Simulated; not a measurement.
# Mg3W: a trial structure relaxed

The task: take a trial cell of Mg3W to zero force and stress.

Program: an electronic-structure code. Level of theory: DFT PBE, scalar-relativistic, plane waves, PAW. These are calculated values, not measurements.

2 further runs of the same task are left out: 1 that didn't finish, 1 set aside as unsound or not needed.

## Step 1: The starting structure

Symmetry: P6/mmm, No. 191, hexagonal system. Conventional cell: a = 4.163 Å, b = 4.163 Å, c = 4.447 Å, α = 90.00°, β = 90.00°, γ = 120.00°. Mg (site symmetry -6m2) is surrounded by 3 Mg at 2.40 Å and 3 W at 2.40 Å. Mg (site symmetry 6/mmm) is surrounded by 2 W at 2.22 Å. W (site symmetry 6/mmm) is surrounded by 8 Mg at 2.22 to 2.40 Å.

As a file:

```
Mg W
1.0
     4.16265    0.00000    0.00000
    -2.08133    3.60496    0.00000
     0.00000    0.00000    4.44659
Mg W
3 1
Direct
  0.33333 0.66667 0.50000
  0.66667 0.33333 0.50000
  0.00000 0.00000 0.00000
  0.00000 0.00000 0.50000
```

Recipe of the guess: random cell by space group and Wyckoff sites (P6/mmm, No. 191). The dimensions are guesses.

## Step 2: A first look at the guess

File input.yaml:

```yaml
crystal:
  lattice:
    - [4.16265188, 0.0, 0.0]
    - [-2.08132594, 3.60496228, 0.0]
    - [0.0, 0.0, 4.44659205]
  atoms:
    - { symbol: Mg, position: [0.33333333, 0.66666667, 0.5] }
    - { symbol: Mg, position: [0.66666667, 0.33333333, 0.5] }
    - { symbol: Mg, position: [0.0, 0.0, 0.0] }
    - { symbol: W, position: [0.0, 0.0, 0.5] }
basis:
  ecutwfc: 420
kpoints:
  mp_grid: { grid: [6, 6, 4] }
hamiltonian:
  xc: pbe
scf:
  occupations: { method: gaussian, width: 0.1 }
  lower_state_search: "off"
output:
  forces: true
  stress: true
  eigenvalues: true
```

Run with:

```
> dft run input.yaml --threads 1 --pin off --max-ram 2048MiB --backend cpu --events-out ev --progress --plain --runs-dir out
```

The program printed, shortened:

```text
[...]
SCF converged after 8 iterations
Free energy (F): -16145.810652 eV
[...]
E sigma→0 (E₀):  -16145.803844 eV
Entropy (-TS):   -0.013617 eV (-3.404 meV/atom)
Fermi energy:    10.361586 eV
[...]
--- Forces (eV/Å), atoms counted from 1 ---
  atom   1  Mg     0.00000000    -0.00000000     0.00000000
  atom   2  Mg     0.00000000     0.00000000     0.00000000
  atom   3  Mg     0.00000000    -0.00000000     0.00000000
  atom   4  W      0.00000000    -0.00000000     0.00000000
[...]
--- Stress (GPa, compression-positive) ---
       57.830444       0.000000       0.000000
        0.000000      57.830444       0.000000
        0.000000       0.000000      50.123344
  P = ⅓ Tr σ = 55.2614 GPa (552.614 kbar)
--- Band table (eV; the first three rows and the last of 21) ---
[...]
```

Run time: 2.8 s. Hardware: 1 thread of Arm Neoverse V2, shared host; peak memory 0.31 GiB.

The probe gives pressure 55.3 GPa, largest force 0.00 eV/Å, gap on this mesh none (metal). A guess like this is first relaxed loosely on the coarse mesh.

## Step 3: Coarse relaxation

Changes to input.yaml since step 2:

```diff
@@ -23 +23,6 @@
   eigenvalues: true
+relax:
+  adjacent_minimum: "off"
+  f_tol: 0.04
+  max_steps: 70
+  cell: { stress_tol: 0.4 }
```

Run with:

```
> dft run input.yaml --threads 1 --pin off --max-ram 2048MiB --backend cpu --events-out ev --progress --plain --runs-dir out
```

The program printed:

```text
Warning: RAYON_NUM_THREADS=1 ignored (pool sized by the plan → 1); use --threads N
Engine: dft, aarch64-unknown-linux-gnu
Pseudopotentials: kind: paw
Pseudopotential: Mg, paw, valence charge 10, recommended cutoff 420 eV (normal), Mg.paw
Pseudopotential: W, paw, valence charge 14, recommended cutoff 420 eV (normal), W.paw
Functional definition: PBE
  parameter kappa = 0.804
  parameter beta = 0.06672455060314922
  exchange = pbe_x(kappa = kappa, mu = beta*pi^2/3)
  correlation = pbe_c(beta = beta)
Crystal: 4 atoms, lattice volume = 66.726 Å³
Basis set: ecut = 420 eV, 1281 PW (Γ), exchange–correlation on 60×60×60 points (8 copies of the dense FFT grid, shifted against one another)
Bands: 27, of which v1, the nominal top of the filled ones, is band 22 counted from 1 (21 counted from 0)
Symmetry: 24 space group operations
Space group: P6/mmm (ITA 191), of the structure as read, at distance tolerance 4.1e-5 Å
k-points: 21 of 144
Non-local potential: Mg, projectors of the file, l = 0: 3, l = 1: 2, l = 2: 1
Non-local potential: W, projectors of the file, l = 0: 3, l = 1: 2, l = 2: 2, l = 3: 1
PAW form: soft (Blöchl's): semilocal exchange-correlation on the pseudo side does not see the compensation charge
PAW one-centre angular grid: Mg, 110 points (default); XC on 64 Gauss nodes
PAW one-centre angular grid: W, 590 points (default); XC on 64 Gauss nodes
Initial density: superposition of atomic densities (neutral atoms: chi_scale 0, normalization atom), corrected by the library's trained network
Initial wavefunctions: pseudopotential atomic-orbital guess
Functional: x = pbe(κ = 0.804, μ = 0.2195149727645171), c = pbe(β = 0.06672455060314922)
SCF iter   1: F=—  HF=-16145.837907 eV  |F-HF|=—  |Δ(HF+E_count)|=         —  Δρ=1.36e-2  dr2=1.12e-1  ethr=1.77e-3  ⟨swp⟩=5.7  Hψ=2525  notcnv=0
preconditioner: auto → LDOS  [metal: Δε(μ)=0.034 eV  Ē_g=5.213 eV  σ=0.100 eV  W_gap=0.19  n_scr=20 (ndim 8)  ℏωp=15.7 eV  f_vac=0.010  D(μ)=2.84/eV (n_scr^D=20)  β→1.0]
SCF iter   2: F=—  HF=-16145.812518 eV  |F-HF|=—  |Δ(HF+E_count)|=   2.54e-2  Δρ=5.55e-3  dr2=2.36e-2  ethr=2.55e-4  ⟨swp⟩=2.0  Hψ=939  notcnv=0  defer=8
preconditioner: auto → Kerker (q_TF=auto, 2.545 Å⁻¹)  [metal: Δε(μ)=0.065 eV  Ē_g=5.217 eV  σ=0.100 eV  W_gap=0.33  n_scr=20 (ndim 8)  ℏωp=15.7 eV  f_vac=0.000  D(μ)=3.22/eV (n_scr^D=22)  β→0.5]
SCF iter   3: F=—  HF=-16145.810478 eV  |F-HF|=—  |Δ(HF+E_count)|=   2.04e-3  Δρ=1.93e-3  dr2=1.63e-3  ethr=5.36e-5  ⟨swp⟩=2.0  Hψ=679  notcnv=0  defer=8
SCF iter   4: F=—  HF=-16145.810554 eV  |F-HF|=—  |Δ(HF+E_count)|=   7.54e-5  Δρ=5.23e-4  dr2=1.73e-4  ethr=3.70e-6  ⟨swp⟩=2.0  Hψ=677  notcnv=0  defer=8
SCF iter   5: F=—  HF=-16145.810553 eV  |F-HF|=—  |Δ(HF+E_count)|=   8.57e-7  Δρ=1.15e-4  dr2=1.33e-5  ethr=3.93e-7  ⟨swp⟩=2.0  Hψ=798  notcnv=0  defer=8
SCF iter   6: F=—  HF=-16145.810652 eV  |F-HF|=—  |Δ(HF+E_count)|=   9.93e-5  Δρ=4.10e-5  dr2=1.22e-6  ethr=3.02e-8  ⟨swp⟩=2.1  Hψ=925  notcnv=0  defer=8
SCF iter   7: F=—  HF=-16145.810652 eV  |F-HF|=—  |Δ(HF+E_count)|=   2.13e-7  Δρ=1.45e-5  dr2=1.82e-7  ethr=2.76e-9  ⟨swp⟩=2.0  Hψ=983  notcnv=0  defer=8
SCF iter   8: F=-16145.810652 eV  HF=-16145.810652 eV  |F-HF|=2.97e-9  |Δ(HF+E_count)|=   6.21e-8  Δρ=3.77e-6  dr2=8.66e-9  ethr=2.27e-10  ⟨swp⟩=6.8  Hψ=1988  notcnv=0
SCF 1 converged in 8 iterations: F = -16145.810652 eV  dr2 = 8.66e-9
relax step   1: F+E_penalty+E_count = -16145.81065203 eV  Δ(F+E_penalty+E_count) = +0.000e0 eV  max|allowed force component| = 2.024e-18 eV/Å  Δτ_max = 0.0000 Å  P = +55.261 GPa  Ω = 66.726 Å³  (8 SCF iters, dr2 threshold 1.00e-7 eV, accepted)
Crystal: 4 atoms, lattice volume = 76.940 Å³
Basis set: ecut = 420 eV, 1545 PW (Γ), exchange–correlation on 60×60×60 points (8 copies of the dense FFT grid, shifted against one another)
Initial density: handed on by an earlier stage of this run
Initial wavefunctions: those handed on with the density
iter 1 solved again at ethr=1.20e-3 eV; its pass at ethr=3.10e-3 eV (dr2=5.29e-1 eV) is discarded
SCF iter   1: F=—  HF=-16148.624256 eV  |F-HF|=—  |Δ(HF+E_count)|=         —  Δρ=1.50e-2  dr2=5.28e-1  ethr=1.20e-3  ⟨swp⟩=1.0  Hψ=2984  notcnv=0
preconditioner: auto → LDOS  [metal: Δε(μ)=0.023 eV  Ē_g=4.683 eV  σ=0.100 eV  W_gap=0.13  n_scr=20 (ndim 8)  ℏωp=14.7 eV  f_vac=0.031  D(μ)=3.41/eV (n_scr^D=22)  β→1.0]
SCF iter   2: F=—  HF=-16148.511078 eV  |F-HF|=—  |Δ(HF+E_count)|=   1.13e-1  Δρ=7.70e-3  dr2=2.44e-2  ethr=1.20e-3  ⟨swp⟩=2.1  Hψ=791  notcnv=0
preconditioner: auto → Kerker (q_TF=auto, 2.486 Å⁻¹)  [metal: Δε(μ)=0.024 eV  Ē_g=4.707 eV  σ=0.100 eV  W_gap=0.13  n_scr=20 (ndim 8)  ℏωp=14.7 eV  f_vac=0.007  D(μ)=4.91/eV (n_scr^D=58)  β→0.5]
SCF iter   3: F=—  HF=-16148.516598 eV  |F-HF|=—  |Δ(HF+E_count)|=   5.52e-3  Δρ=2.48e-3  dr2=3.73e-3  ethr=5.54e-5  ⟨swp⟩=2.0  Hψ=761  notcnv=0
SCF iter   4: F=—  HF=-16148.517928 eV  |F-HF|=—  |Δ(HF+E_count)|=   1.33e-3  Δρ=8.69e-4  dr2=7.25e-4  ethr=8.47e-6  ⟨swp⟩=2.0  Hψ=641  notcnv=0
SCF iter   5: F=—  HF=-16148.517892 eV  |F-HF|=—  |Δ(HF+E_count)|=   3.61e-5  Δρ=1.98e-4  dr2=6.81e-5  ethr=1.65e-6  ⟨swp⟩=2.0  Hψ=678  notcnv=0
SCF iter   6: F=—  HF=-16148.518039 eV  |F-HF|=—  |Δ(HF+E_count)|=   1.47e-4  Δρ=7.11e-5  dr2=6.00e-6  ethr=1.55e-7  ⟨swp⟩=2.0  Hψ=688  notcnv=0
SCF iter   7: F=-16148.518038 eV  HF=-16148.518039 eV  |F-HF|=5.58e-8  |Δ(HF+E_count)|=   4.63e-7  Δρ=1.62e-5  dr2=1.91e-7  ethr=9.09e-10  ⟨swp⟩=4.5  Hψ=2603  notcnv=0
SCF 2 converged in 7 iterations: F = -16148.518038 eV  dr2 = 1.91e-7
relax step   2: F+E_penalty+E_count = -16148.51803848 eV  Δ(F+E_penalty+E_count) = -2.707e0 eV  max|allowed force component| = 3.701e-17 eV/Å  Δτ_max = 0.0000 Å  P = +31.730 GPa  Ω = 76.940 Å³  energy of the carried Pulay correction = -1.309e-3 eV  (7 SCF iters, dr2 threshold 4.00e-7 eV, accepted)
Crystal: 4 atoms, lattice volume = 87.418 Å³
Basis set: ecut = 420 eV, 1715 PW (Γ), exchange–correlation on 60×60×60 points (8 copies of the dense FFT grid, shifted against one another)
iter 1 solved again at ethr=5.72e-4 eV; its pass at ethr=3.10e-3 eV (dr2=2.52e-1 eV) is discarded
SCF iter   1: F=—  HF=-16150.117986 eV  |F-HF|=—  |Δ(HF+E_count)|=         —  Δρ=9.32e-3  dr2=2.51e-1  ethr=5.72e-4  ⟨swp⟩=1.0  Hψ=3015  notcnv=0
preconditioner: auto → LDOS  [metal: Δε(μ)=0.036 eV  Ē_g=4.312 eV  σ=0.100 eV  W_gap=0.20  n_scr=20 (ndim 8)  ℏωp=13.8 eV  f_vac=0.053  D(μ)=4.54/eV (n_scr^D=52)  β→1.0]
SCF iter   2: F=—  HF=-16150.068986 eV  |F-HF|=—  |Δ(HF+E_count)|=   4.90e-2  Δρ=2.97e-3  dr2=5.16e-3  ethr=5.70e-4  ⟨swp⟩=2.0  Hψ=785  notcnv=0
SCF iter   3: F=—  HF=-16150.072604 eV  |F-HF|=—  |Δ(HF+E_count)|=   3.62e-3  Δρ=1.35e-3  dr2=2.43e-3  ethr=1.17e-5  ⟨swp⟩=2.0  Hψ=963  notcnv=0
SCF iter   4: F=—  HF=-16150.072482 eV  |F-HF|=—  |Δ(HF+E_count)|=   1.22e-4  Δρ=5.34e-4  dr2=1.99e-4  ethr=5.51e-6  ⟨swp⟩=2.0  Hψ=656  notcnv=0
SCF iter   5: F=—  HF=-16150.072569 eV  |F-HF|=—  |Δ(HF+E_count)|=   8.66e-5  Δρ=2.60e-4  dr2=4.63e-5  ethr=4.51e-7  ⟨swp⟩=2.0  Hψ=1032  notcnv=0
SCF iter   6: F=—  HF=-16150.072562 eV  |F-HF|=—  |Δ(HF+E_count)|=   6.67e-6  Δρ=8.48e-5  dr2=3.16e-6  ethr=1.05e-7  ⟨swp⟩=2.2  Hψ=769  notcnv=0
SCF iter   7: F=—  HF=-16150.072563 eV  |F-HF|=—  |Δ(HF+E_count)|=   1.07e-6  Δρ=3.14e-5  dr2=6.52e-7  ethr=9.09e-10  ⟨swp⟩=6.2  Hψ=2431  notcnv=0
SCF iter   8: F=-16150.072563 eV  HF=-16150.072563 eV  |F-HF|=1.99e-8  |Δ(HF+E_count)|=   4.07e-7  Δρ=7.77e-6  dr2=6.82e-8  ethr=9.09e-10  ⟨swp⟩=5.0  Hψ=2106  notcnv=0
SCF 3 converged in 8 iterations: F = -16150.072563 eV  dr2 = 6.82e-8
relax step   3: F+E_penalty+E_count = -16150.07256346 eV  Δ(F+E_penalty+E_count) = -1.555e0 eV  max|allowed force component| = 7.170e-17 eV/Å  Δτ_max = 0.0000 Å  P = +17.034 GPa  Ω = 87.418 Å³  energy of the carried Pulay correction = -2.471e-3 eV  (8 SCF iters, dr2 threshold 4.00e-7 eV, accepted)
[... 13 lines left out ...]
relax step   4: F+E_penalty+E_count = -16150.88418549 eV  Δ(F+E_penalty+E_count) = -8.116e-1 eV  max|allowed force component| = 3.701e-17 eV/Å  Δτ_max = 0.0000 Å  P = +7.166 GPa  Ω = 98.488 Å³  energy of the carried Pulay correction = -3.541e-3 eV  (8 SCF iters, dr2 threshold 4.00e-7 eV, accepted)
[... 13 lines left out ...]
relax step   5: F+E_penalty+E_count = -16151.13024841 eV  Δ(F+E_penalty+E_count) = -2.461e-1 eV  max|allowed force component| = 3.701e-17 eV/Å  Δτ_max = 0.0000 Å  P = +1.003 GPa  Ω = 108.493 Å³  energy of the carried Pulay correction = -4.394e-3 eV  (8 SCF iters, dr2 threshold 4.00e-7 eV, accepted)
[... 11 lines left out ...]
relax step   6: F+E_penalty+E_count = -16151.13643156 eV  Δ(F+E_penalty+E_count) = -6.183e-3 eV  max|allowed force component| = 2.776e-17 eV/Å  Δτ_max = 0.0000 Å  P = -0.042 GPa  Ω = 110.526 Å³  energy of the carried Pulay correction = -4.555e-3 eV  (6 SCF iters, dr2 threshold 4.00e-7 eV, accepted)
[... 13 lines left out ...]
relax step   7: F+E_penalty+E_count = -16151.23571795 eV  Δ(F+E_penalty+E_count) = -9.929e-2 eV  max|allowed force component| = 9.252e-18 eV/Å  Δτ_max = 0.0000 Å  P = +1.458 GPa  Ω = 110.526 Å³  stress off target by 1.79e0 GPa  SCF on the basis re-selected at this cell (its energy is not comparable with the rows above)  (8 SCF iters)
[... 13 lines left out ...]
relax step   8: F+E_penalty+E_count = -16151.25319292 eV  Δ(F+E_penalty+E_count) = -1.747e-2 eV  max|allowed force component| = 9.252e-17 eV/Å  Δτ_max = 0.0000 Å  P = +0.393 GPa  Ω = 113.462 Å³  energy of the carried Pulay correction = -1.654e-4 eV  (7 SCF iters, dr2 threshold 4.00e-7 eV, accepted)
[... 10 lines left out ...]
relax step   9: F+E_penalty+E_count = -16151.25479174 eV  Δ(F+E_penalty+E_count) = -1.599e-3 eV  max|allowed force component| = 3.701e-17 eV/Å  Δτ_max = 0.0000 Å  P = +0.039 GPa  Ω = 114.569 Å³  energy of the carried Pulay correction = -2.342e-4 eV  (6 SCF iters, dr2 threshold 4.00e-7 eV, accepted)
Basis set: ecut = 420 eV, 2209 PW (Γ), exchange–correlation on 72×72×80 points (8 copies of the dense FFT grid, shifted against one another)
iter 1 solved again at ethr=9.83e-9 eV; its pass at ethr=3.10e-3 eV (dr2=4.33e-6 eV) is discarded
SCF iter   1: F=—  HF=-16151.254821 eV  |F-HF|=—  |Δ(HF+E_count)|=         —  Δρ=9.23e-5  dr2=4.48e-7  ethr=9.83e-9  ⟨swp⟩=4.2  Hψ=4244  notcnv=0
preconditioner: auto → LDOS  [metal: Δε(μ)=0.013 eV  Ē_g=3.613 eV  σ=0.100 eV  W_gap=0.07  n_scr=22 (ndim 8)  ℏωp=12.0 eV  f_vac=0.072  D(μ)=9.14/eV (n_scr^D=108)  β→1.0]
SCF iter   2: F=—  HF=-16151.254999 eV  |F-HF|=—  |Δ(HF+E_count)|=   1.78e-4  Δρ=8.34e-6  dr2=1.07e-7  ethr=1.02e-9  ⟨swp⟩=2.0  Hψ=967  notcnv=0
SCF iter   3: F=—  HF=-16151.254999 eV  |F-HF|=—  |Δ(HF+E_count)|=   6.76e-9  Δρ=5.67e-6  dr2=4.46e-8  ethr=2.44e-10  ⟨swp⟩=2.6  Hψ=914  notcnv=0
SCF iter   4: F=—  HF=-16151.254999 eV  |F-HF|=—  |Δ(HF+E_count)|=   4.25e-9  Δρ=3.90e-6  dr2=2.43e-8  ethr=1.01e-10  ⟨swp⟩=1.7  Hψ=585  notcnv=0
SCF iter   5: F=-16151.254999 eV  HF=-16151.254999 eV  |F-HF|=8.71e-9  |Δ(HF+E_count)|=   1.06e-8  Δρ=1.26e-6  dr2=1.16e-9  ethr=5.82e-12  ⟨swp⟩=4.0  Hψ=1977  notcnv=0
SCF 10 converged in 5 iterations: F = -16151.254999 eV  dr2 = 1.16e-9
relax step  10: F+E_penalty+E_count = -16151.25499919 eV  Δ(F+E_penalty+E_count) = -2.074e-4 eV  max|allowed force component| = 3.701e-17 eV/Å  Δτ_max = 0.0000 Å  P = +0.036 GPa  Ω = 114.569 Å³  stress off target by 4.10e-2 GPa  SCF on the basis re-selected at this cell (its energy is not comparable with the rows above)  (5 SCF iters)
basis re-selected at this cell: Δ(F+E_penalty+E_count) = -2.074e-4 eV, ΔP = -0.003 GPa vs the last step (what re-selecting the basis moved, of the pressure what is left beyond the Pulay correction that the steps carried, after the strain that the cell walked since its last selection, with what the two solves' SCF thresholds leave and, on support functions, any second-order correction that the steps lacked; it is no measure of the basis error at this ecutwfc). The dense FFT grid was sized anew with the basis: this SCF ran on 36×36×40 points, the steps before it on 36×36×36, so part of this shift can come from that change (see relax.cell in the input reference). This SCF's stress stands 4.10e-2 GPa from its target on what of the cell is left free (relax.cell.stress_tol is 4.00e-1 GPa) and its largest allowed force component is 3.70e-17 eV/Å (relax.f_tol is 4.00e-2 eV/Å): within both
SCF converged after 5 iterations
Free energy (F): -16151.254999 eV
Harris-Foulkes:  -16151.254999 eV  (|F-HF|=8.71e-9)
Internal energy: -16151.209315 eV  (E = F + TS)
E sigma→0 (E₀):  -16151.232157 eV
Entropy (-TS):   -0.045684 eV (-11.421 meV/atom)
Fermi energy:    4.890835 eV
--- Per-component energies (eV) ---
  E_band       = -1377.981505
  E_kinetic    = 670.669096
  E_local      = -6971.676844  (includes V_loc(G=0)·N_el)
  E_nonlocal   = 293.043015
  E_hartree    = 2591.176354
  E_xc         = -347.587833
  E_vxc        = -342.749425  (∫ρ·V_xc dr)
  E_paw        = -9440.408107  (= ΣΔE_a)
  E_vpaw       = -209.619910  (= ΣTr[D̂ρ^β])
  E_aug_tail   = -0.000068  (compensation charges beyond the density's cutoff)
  E_ewald      = -2946.424930
  E_smearing   = -0.045684  (= −TS)
  E_closure    = -0.000000  (closes the sum)
  Σ components = -16151.254999   (vs F -16151.254999, Δ=0.00e0)
--- Forces (eV/Å), atoms counted from 1 ---
  atom   1  Mg     0.00000000     0.00000000     0.00000000
  atom   2  Mg     0.00000000    -0.00000000     0.00000000
  atom   3  Mg     0.00000000     0.00000000     0.00000000
  atom   4  W      0.00000000    -0.00000000     0.00000000
  max |Σ_I F_I| component: 2.78e-17 eV/Å
--- Stress (GPa, compression-positive) ---
        0.041006       0.000000       0.000000
        0.000000       0.041006       0.000000
        0.000000       0.000000       0.026992
  P = ⅓ Tr σ = 0.0363 GPa (0.363 kbar)
--- Band table (eV; the first three rows and the last of 21) ---
  k-point 0: bands = ["-70.4815", "-70.0311", "-70.0237", "-68.1770", "-37.2590", "-37.2590", "-37.2092", "-36.8106", "-36.8021", "-36.7931", "-36.7931", "-36.7552", "-36.7552", "-32.5002", "-32.5002", "-32.3593", "-0.8504", "3.1197", "3.7844", "3.7844", "4.9708", "5.2141", "5.2141", "7.3961", "7.3961", "7.4737", "9.3748"]
  k-point 1: bands = ["-70.4815", "-70.0311", "-70.0237", "-68.1770", "-37.2590", "-37.2590", "-37.2075", "-36.8106", "-36.8021", "-36.7931", "-36.7931", "-36.7552", "-36.7552", "-32.5002", "-32.5002", "-32.3623", "-0.6560", "2.7592", "3.8082", "3.8082", "4.4462", "5.0900", "5.0900", "7.7139", "7.7139", "9.0867", "9.6187"]
  k-point 2: bands = ["-70.4815", "-70.0311", "-70.0237", "-68.1771", "-37.2590", "-37.2590", "-37.2059", "-36.8106", "-36.8021", "-36.7931", "-36.7931", "-36.7552", "-36.7552", "-32.5002", "-32.5002", "-32.3653", "-0.4098", "2.2534", "3.8325", "3.8325", "4.3334", "4.9851", "4.9851", "8.0500", "8.0500", "9.9090", "10.0104"]
  k-point 20: bands = ["-70.4815", "-70.0274", "-70.0274", "-68.1772", "-37.2590", "-37.2590", "-37.2059", "-36.8063", "-36.8063", "-36.7977", "-36.7745", "-36.7745", "-36.7489", "-32.5016", "-32.5016", "-32.3653", "2.0430", "2.6567", "2.6567", "3.9072", "3.9072", "4.0546", "4.6119", "5.4635", "5.4635", "7.8339", "7.8339"]
--- Relaxed structure (8 steps of the walk, 8 accepted, 2 SCFs on fresh bases) ---
  F+E_penalty+E_count = -16151.25499919 eV   max|allowed force component| = 3.701e-17 eV/Å   (the final SCF, on the basis selected at the relaxed cell)
  cell:  # Å, volume = 114.5693 Å³
    - [4.934582965288348, 5.270841328719262e-34, 0.0]
    - [-2.467291482644174, 4.273474205021655, 0.0]
    - [0.0, 0.0, 5.43296460871065]
  atoms:
    - { symbol: Mg, position: [0.33333333333333326, 0.6666666666666665, 0.49999999999999994] }
    - { symbol: Mg, position: [0.6666666666666666, 0.33333333333333326, 0.49999999999999994] }
    - { symbol: Mg, position: [2.145174004740905e-34, 2.3818384236889968e-34, 0.0] }
    - { symbol: W, position: [-1.1109442812565023e-35, -3.672928410361537e-34, 0.49999999999999994] }
```

Wall time 24 s (1 thread of Arm Neoverse V2, shared host); peak memory 0.38 GiB.

Relaxation path:

```
step  energy from step 1 (eV/cell)  largest force component (eV/Å)  pressure (GPa)  volume (Å³)
   1                        0.0000                          0.0000           55.26        66.73
   2                       -2.7074                          0.0000           31.73        76.94
   3                       -4.2619                          0.0000           17.03        87.42
   4                       -5.0735                          0.0000            7.17        98.49
   5                       -5.3196                          0.0000            1.00       108.49
   6                       -5.3258                          0.0000           -0.04       110.53
   7                       -5.4251                          0.0000            1.46       110.53
   8                       -5.4425                          0.0000            0.39       113.46
   9                       -5.4441                          0.0000            0.04       114.57
  10                       -5.4443                          0.0000            0.04       114.57
```

Step 1 is the start. Steps 7, 10 each repeat the geometry before them on a plane-wave basis chosen anew, so the energy can jump there without any move.

|  | before | after | change |
| --- | --- | --- | --- |
| a (Å) | 4.163 | 4.935 | +18.5 % |
| b (Å) | 4.163 | 4.935 | +18.5 % |
| c (Å) | 4.447 | 5.433 | +22.2 % |
| volume (Å³/atom) | 16.68 | 28.64 | +71.7 % |
| shortest distance (Å) | 2.223 | 2.716 | +22.2 % |
| space group (0.01 Å) | P6/mmm | P6/mmm | same |

The run keeps the 24 symmetry operations of the start, so it could not have lowered the symmetry.

(Part 1 of 2 ends here.)
